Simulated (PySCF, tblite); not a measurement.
# C₅H₈GeN₂OS: geometry, infrared bands and NMR shifts

Aim: predict the infrared bands and NMR shifts of C₅H₈GeN₂OS (`CSc1c[n]([GeH3])nc1C=O`).

Programs: tblite 0.8.0 and PySCF 2.14.0, with density-fitted response routines of our own. Each step states its level of theory. These are calculated values for one molecule in the gas phase, unless marked as measured. Atoms count from 0, in the outputs and in this text.

### Step 1. The starting structure

18 atoms, charge 0, multiplicity 1; geometry from: force field or distance geometry start.

Bonds of the start (Å): C0–S1 1.83, S1–C2 1.78, C2–C3 1.39, C3–N4 1.35, N4–Ge5 1.87, N4–N6 1.31, N6–C7 1.35, C7–C8 1.47, C8–O9 1.26, C7–C2 1.38, C0–H10 1.10, C0–H11 1.12, C0–H12 1.12, C3–H13 1.07, Ge5–H14 1.55, Ge5–H15 1.55, Ge5–H16 1.56, C8–H17 1.08.

### Step 2. Optimising the geometry with GFN2-xTB

What the job is given:

```
{"job": {"kind": "relax", "xc": "GFN2-xTB", "basis": "xTB"}, "charge": 0, "multiplicity": 1}
C      2.841600     0.687800     0.698600
S      2.446200    -0.261100    -0.809800
C      0.699500    -0.308200    -0.461000
C     -0.249000     0.619900    -0.889100
N     -1.447400     0.210200    -0.410900
Ge    -3.058100     1.132600    -0.630100
N     -1.321100    -0.899900     0.280900
C     -0.011500    -1.239100     0.267000
C      0.539300    -2.429200     0.932100
O     -0.224400    -3.206300     1.574200
H      3.923500     0.868900     0.744400
H      2.519000     0.120400     1.603800
H      2.302600     1.669600     0.682100
H     -0.067500     1.504400    -1.468900
H     -3.042400     1.902400    -1.976000
H     -4.233500     0.127000    -0.599700
H     -3.218700     2.148100     0.538000
H      1.593200    -2.641200     0.879500
```

Command:

```console
> OMP_NUM_THREADS=1 python probes_run.py task.json out
```

One launch serves the whole session: the jobs run in the order shown.

The program printed:

```text
step      E/eV     max force
  0    -811.34353    4.702
  1    -811.49049    5.075
  2    -811.63566    0.917
  3    -811.66620    0.502
  4    -811.70313    0.391
  5    -811.71729    0.450
  6    -811.73844    0.356
  7    -811.74900    0.252
  8    -811.75727    0.199
  9    -811.76271    0.270
 10    -811.76924    0.311
 11    -811.77523    0.264
 12    -811.78009    0.145
 13    -811.78295    0.093
 14    -811.78454    0.093
 15    -811.78564    0.100
 16    -811.78666    0.097
 17    -811.78774    0.086
 18    -811.78897    0.089
 19    -811.79028    0.089
 20    -811.79161    0.096
 21    -811.79303    0.155
 22    -811.79465    0.166
 23    -811.79628    0.111
 24    -811.79772    0.093
 25    -811.79905    0.093
 26    -811.80052    0.155
 27    -811.80208    0.163
 28    -811.80339    0.113
 29    -811.80425    0.071
 30    -811.80486    0.084
 31    -811.80546    0.099
 32    -811.80605    0.089
 33    -811.80660    0.062
 34    -811.80711    0.072
 35    -811.80763    0.061
 36    -811.80815    0.059
 37    -811.80857    0.052
 38    -811.80890    0.055
 39    -811.80919    0.047
 40    -811.80948    0.044
 41    -811.80977    0.038
 42    -811.81001    0.036
 43    -811.81021    0.038
 44    -811.81039    0.030
 45    -811.81056    0.025
 46    -811.81068    0.021
 47    -811.81076    0.019
 48    -811.81082    0.020
 49    -811.81088    0.023
 50    -811.81094    0.017
 51    -811.81099    0.015
 52    -811.81102    0.013
 53    -811.81105    0.014
 54    -811.81109    0.017
 55    -811.81114    0.023
 56    -811.81119    0.022
 57    -811.81125    0.019
 58    -811.81133    0.029
 59    -811.81143    0.034
 60    -811.81155    0.032
 61    -811.81169    0.033
 62    -811.81186    0.033
 63    -811.81208    0.043
 64    -811.81238    0.058
 65    -811.81270    0.052
 66    -811.81294    0.031
 67    -811.81312    0.030
 68    -811.81327    0.031
 69    -811.81345    0.040
 70    -811.81366    0.036
 71    -811.81388    0.029
 72    -811.81406    0.029
 73    -811.81421    0.027
 74    -811.81436    0.027
 75    -811.81451    0.028
 76    -811.81466    0.026
 77    -811.81480    0.036
 78    -811.81495    0.036
 79    -811.81508    0.047
 80    -811.81523    0.038
 81    -811.81538    0.027
 82    -811.81551    0.032
 83    -811.81569    0.038
 84    -811.81598    0.053
 85    -811.81634    0.052
 86    -811.81670    0.038
 87    -811.81697    0.037
 88    -811.81720    0.039
 89    -811.81730    0.063
 90    -811.81760    0.048
 91    -811.81787    0.040
 92    -811.81831    0.043
 93    -811.81856    0.045
 94    -811.81879    0.037
 95    -811.81906    0.034
 96    -811.81924    0.031
 97    -811.81944    0.040
 98    -811.81962    0.033
 99    -811.81981    0.034
100    -811.82007    0.038
101    -811.82053    0.057
102    -811.82125    0.079
103    -811.82203    0.070
104    -811.82261    0.058
105    -811.82292    0.085
106    -811.82317    0.050
107    -811.82342    0.042
108    -811.82393    0.032
109    -811.82405    0.028
110    -811.82416    0.022
111    -811.82423    0.021
112    -811.82433    0.020
113    -811.82446    0.027
114    -811.82458    0.028
115    -811.82474    0.027
116    -811.82492    0.030
117    -811.82510    0.029
118    -811.82523    0.029
119    -811.82535    0.022
120    -811.82546    0.023
121    -811.82557    0.023
122    -811.82567    0.027
123    -811.82576    0.030
124    -811.82588    0.027
125    -811.82602    0.023
126    -811.82611    0.015
127    -811.82615    0.012
128    -811.82616    0.008
```

Along the way: (not every step is listed)

```csv
step,energy from step 0 (eV),largest force (eV/Å)
0,0.0000,4.7024
1,-0.1470,5.0750
2,-0.2921,0.9174
3,-0.3227,0.5022
4,-0.3596,0.3908
5,-0.3738,0.4498
6,-0.3949,0.3558
7,-0.4055,0.2519
8,-0.4137,0.1989
19,-0.4468,0.0891
30,-0.4613,0.0844
41,-0.4662,0.0384
52,-0.4675,0.0134
63,-0.4686,0.0428
74,-0.4708,0.0271
85,-0.4728,0.0520
96,-0.4757,0.0314
107,-0.4799,0.0420
118,-0.4817,0.0291
123,-0.4822,0.0299
124,-0.4823,0.0269
125,-0.4825,0.0228
126,-0.4826,0.0153
127,-0.4826,0.0116
128,-0.4826,0.0078
```

Close pairs (by a distance rule), those that changed most:

```
   bond  before (Å)  after (Å)  change (Å)
Ge5–H16       1.556      1.491      -0.065
Ge5–H15       1.547      1.482      -0.065
  C8–O9       1.265      1.202      -0.063
Ge5–H14       1.551      1.495      -0.055
  C2–C7       1.379      1.420      +0.041
 C8–H17       1.076      1.110      +0.034
 C0–H12       1.120      1.086      -0.034
 C0–H11       1.116      1.085      -0.031
```

The end geometry stands in the next job.

### Step 3. Vibrational analysis with GFN2-xTB

What the job is given:

```
{"job": {"kind": "ir", "xc": "GFN2-xTB", "basis": "xTB"}, "charge": 0, "multiplicity": 1}
C      2.978085     0.434578     0.809311
S      2.414789    -0.088051    -0.845306
C      0.678945    -0.099871    -0.549503
C     -0.261405     0.754679    -1.075965
N     -1.459226     0.391073    -0.574638
Ge    -3.216341     0.976438    -0.640544
N     -1.340785    -0.641890     0.252600
C     -0.057864    -0.980241     0.286489
C      0.469461    -2.114354     1.036000
O     -0.125406    -2.776625     1.843709
H      4.061122     0.371753     0.797571
H      2.569909    -0.229311     1.564794
H      2.664029     1.459192     0.987374
H     -0.159066     1.568650    -1.766571
H     -3.308338     1.872179    -1.834496
H     -4.000742    -0.277152    -0.741311
H     -3.441416     1.719294     0.632467
H      1.525490    -2.334024     0.773037
```

The program printed:

```text
mode    cm-1     km/mol
  1      14.3      0.32
  2      46.3      5.72
  3      66.7      2.35
  4      81.4      3.92
  5     105.2      1.45
  6     117.0      1.89
  7     133.3      0.83
  8     155.3      5.31
  9     233.4      6.26
 10     260.7     14.52
 11     288.4     10.52
 12     340.2      2.52
 13     488.5     13.31
 14     531.3      8.85
 15     557.4     67.40
 16     569.3     72.92
 17     618.8     21.21
 18     659.6      1.98
 19     715.5      8.54
 20     731.1    341.70
 21     781.7     89.91
 22     788.1    123.06
 23     788.3      3.13
 24     817.1     92.09
 25     925.4      1.84
 26     943.6      5.60
 27     947.2     10.68
 28     953.5     17.12
 29    1058.5      6.12
 30    1098.5     91.16
 31    1248.0     80.89
 32    1302.2     28.00
 33    1314.4      2.30
 34    1360.5     12.05
 35    1404.7     17.63
 36    1436.2     99.38
 37    1444.9      8.25
 38    1450.0      6.78
 39    1494.1     35.09
 40    1756.4    393.00
 41    2015.7    100.74
 42    2090.7    343.37
 43    2152.9    270.51
 44    2743.5    105.96
 45    3027.3      6.39
 46    3039.3      4.92
 47    3063.3      3.95
 48    3156.4      4.92
```

The strongest bands and the atoms that carry them (share of the mass-weighted mode):

```csv
cm⁻¹,km/mol,atoms
731,341.7,"H15 37 %, H14 34 %, H16 25 %"
788,123.1,"H14 44 %, H15 32 %, H16 16 %"
1436,99.4,"C7 49 %, C2 20 %, C3 11 %"
1756,393.0,"C8 60 %, O9 38 %"
2016,100.7,"H14 64 %, H16 27 %"
2091,343.4,"H16 67 %, H14 31 %"
2153,270.5,H15 89 %
2744,106.0,H17 94 %
```

### Step 4. NMR shieldings: PBE0/pcSseg-1

Settings changed since step 3:

```diff
@@ -1,2 +1,2 @@
-{"job": {"kind": "ir", "xc": "GFN2-xTB", "basis": "xTB"}, "charge": 0, "multiplicity": 1}
+{"job": {"kind": "nmr", "xc": "PBE0", "basis": "pcSseg-1"}, "charge": 0, "multiplicity": 1}
 C      2.978085     0.434578     0.809311
```

With the program's defaults for keys left out, this is: GIAO PBE0/pcSseg-1 NMR shielding, non-relativistic, gas phase.

The program printed:

```text
coarse grid: 74832 points
cycle   1  E = -2853.9422173021  dE =  1.203e+00  |g| = 1.156e+00  |ddm| = 4.385e+00
cycle   2  E = -2853.4846049598  dE =  4.576e-01  |g| = 1.866e+00  |ddm| = 3.383e+00
cycle   3  E = -2854.0866864618  dE = -6.021e-01  |g| = 4.143e-01  |ddm| = 2.918e+00
cycle   4  E = -2854.1153308418  dE = -2.864e-02  |g| = 9.963e-02  |ddm| = 4.134e-01
cycle   5  E = -2854.1162179011  dE = -8.871e-04  |g| = 4.281e-02  |ddm| = 1.093e-01
cycle   6  E = -2854.1166020990  dE = -3.842e-04  |g| = 1.365e-02  |ddm| = 4.703e-02
cycle   7  E = -2854.1166386831  dE = -3.658e-05  |g| = 3.373e-03  |ddm| = 1.322e-02
cycle   8  E = -2854.1166409523  dE = -2.269e-06  |g| = 1.280e-03  |ddm| = 4.600e-03
final grid: 156992 points
cycle   9  E = -2854.1166894496  dE =  8.095e-07  |g| = 2.431e-03  |ddm| = 4.525e-03
cycle  10  E = -2854.1166858136  dE =  3.636e-06  |g| = 4.882e-03  |ddm| = 6.484e-03
cycle  11  E = -2854.1166906510  dE = -4.837e-06  |g| = 3.013e-04  |ddm| = 4.451e-03
cycle  12  E = -2854.1166906732  dE = -2.220e-08  |g| = 3.583e-05  |ddm| = 3.775e-04
cycle  13  E = -2854.1166906734  dE = -2.324e-10  |g| = 1.473e-05  |ddm| = 4.014e-05
converged SCF energy = -2854.1166906734

GIAO shielding tensors (ppm)
atom      isotropic    diamagn.    paramagn.     s11        s22        s33       span
  0 C      156.875     250.670     -93.794    132.667    151.496    186.464     53.797
  1 S      597.265    1056.124    -458.858    409.525    574.236    808.036    398.511
  2 C       56.124     267.236    -211.112     -0.166     28.883    139.654    139.820
  3 C       43.794     250.354    -206.560    -35.148     44.806    121.724    156.872
  4 N       32.050     337.066    -305.016    -90.586     33.076    153.659    244.246
  5 Ge    1468.663    2755.563   -1286.900   1370.147   1430.191   1605.652    235.505
  6 N     -115.348     327.237    -442.585   -398.870   -110.383    163.209    562.078
  7 C       31.302     255.060    -223.759    -48.342     18.601    123.646    171.988
  8 C       -1.121     245.046    -246.167    -91.375     -8.889     96.902    188.277
  9 O     -354.572     394.439    -749.011  -1064.360   -417.233    417.877   1482.236
 10 H       29.679      28.282       1.396     25.041     25.759     38.236     13.195
 11 H       29.475      30.907      -1.432     24.054     28.840     35.531     11.477
 12 H       29.131      30.426      -1.294     24.091     27.691     35.612     11.520
 13 H       24.136      33.652      -9.516     20.656     23.605     28.149      7.493
 14 H       26.652      28.321      -1.669     19.291     22.997     37.670     18.378
 15 H       26.460      28.515      -2.056     19.084     22.554     37.741     18.657
 16 H       26.651      28.745      -2.094     20.164     22.130     37.658     17.495
 17 H       21.011      28.516      -7.505     17.109     21.269     24.656      7.547
```

Run time: 65 s. Hardware: 1 thread of Arm Neoverse V1, shared host; peak memory 1.2 GiB.

Shifts follow as δ = σ(reference) − σ, with reference shieldings (ppm) from runs at the same level and on the same kind of geometry: ¹H TMS 31.72, ¹³C TMS 186.9, ¹⁵N NH3 267.7, ¹⁷O H2O 336.1, ³³S CS2 504, ⁷³Ge GeMe4 1331. The references are single molecules in the gas phase, so shifts against H2O, NH3, PH3, H3PO4 or CFCl3 are not on the usual liquid scales and can be off by tens of ppm. Atoms listed in one row are averaged.

```
        atoms                                          environment  σ (ppm)  δ (ppm)
           C8                             aldehyde carbonyl carbon     -1.1    188.0
           C7  substituted aromatic carbon next to a ring nitrogen     31.3    155.6
           C3                  aromatic CH next to a ring nitrogen     43.8    143.1
           C2                       aromatic carbon bearing sulfur     56.1    130.8
           C0                            methyl carbon bonded to S    156.9     30.0
          H17              hydrogen on an aldehyde carbonyl carbon    21.01    10.71
          H13   hydrogen on an aromatic CH next to a ring nitrogen    24.14     7.58
H14, H15, H16                  hydrogen on a germanium bonded to N    26.59     5.13
H10, H11, H12              hydrogen on a methyl carbon bonded to S    29.43     2.29
           S1                                       sulfide sulfur      597      -94
           N6                   pyridine-type nitrogen of an azole   -115.3    383.1
           N4                           pyrrole-type ring nitrogen     32.0    235.7
          Ge5                           germanium bonded to N, 3 H     1469     -138
           O9                                      aldehyde oxygen   -354.6    690.7
```

Charges from the same density, by scheme (e):

| atoms | Mulliken | IAO | Hirshfeld | ESP fit |
| --- | --- | --- | --- | --- |
| C0 | -0.37 | -0.50 | -0.12 | -0.31 |
| S1 | 0.04 | 0.13 | 0.01 | -0.14 |
| C2 | -0.60 | -0.20 | -0.06 | -0.21 |
| C3 | 0.39 | -0.10 | -0.03 | 0.00 |
| N4 | -0.62 | -0.18 | -0.05 | 0.08 |
| Ge5 | 0.53 | 0.66 | 0.40 | 0.34 |
| N6 | -0.25 | -0.21 | -0.12 | -0.49 |
| C7 | 0.24 | 0.01 | 0.00 | 0.32 |
| C8 | 0.32 | 0.24 | 0.11 | 0.42 |
| O9 | -0.34 | -0.38 | -0.23 | -0.44 |

Mayer bond orders: C0–S1 0.97, S1–C2 1.07, C2–C3 1.44, C3–N4 1.11, N4–Ge5 0.60, N4–N6 1.21, N6–C7 1.44, C7–C8 1.01, C8–O9 2.01, C7–C2 1.13.

Ring of atoms C2, C3, N4, N6, C7: NICS(0) -12.1, NICS(1) -11.8, NICS(1)zz -28.1 ppm (means of both faces).

### Step 5. Summary of results

| quantity | value |
| --- | --- |
| strongest single infrared mode (GFN2-xTB) | 1756 cm⁻¹, 393 km/mol |
| zero-point energy (GFN2-xTB) | 73.4 kcal/mol |
| ¹³C shifts against TMS (PBE0/pcSseg-1) | 188.0, 155.6, 143.1, 130.8, 30.0 ppm |
| ¹H shifts against TMS (PBE0/pcSseg-1, means over atoms taken as alike) | 10.71, 7.58, 5.13, 2.29 ppm |
| ³³S shifts against CS2 (PBE0/pcSseg-1) | -94 ppm |
| ¹⁵N shifts against NH3 (PBE0/pcSseg-1) | 383.1, 235.7 ppm |
| ⁷³Ge shifts against GeMe4 (PBE0/pcSseg-1) | -138 ppm |
| ¹⁷O shifts against H2O (PBE0/pcSseg-1) | 690.7 ppm |

What this shows: The optimisation took 128 steps and gained 0.483 eV; among the close pairs (by a distance rule), Ge5–H16 changed most, from 1.556 to 1.491 Å. No mode is imaginary among the 48: a minimum at this level. The strongest single mode, at 1756 cm⁻¹, moves mainly C8 and O9. Unscaled tight-binding wavenumbers are off by several per cent, some by more. Its intensities can rank the bands wrongly. C8 (aldehyde carbonyl carbon) lies farthest downfield among carbon, at 188.0 ppm; the double bond to the heteroatom, with no lone-pair donor beside it, deshields it most. The most deshielded hydrogen is H17 (hydrogen on an aldehyde carbonyl carbon), at 10.71 ppm: the C=O anisotropy and electron withdrawal place aldehyde protons far downfield. At PBE0/pcSseg-1: Shielding is most anisotropic at O9 (span 1482 ppm, paramagnetic term -749 ppm). NICS(1)zz of -28 ppm above the planar ring from C2 marks a diatropic (aromatic) ring current. Spin-orbit coupling is left out, which matters for shieldings and couplings at and beside the heavy atoms.
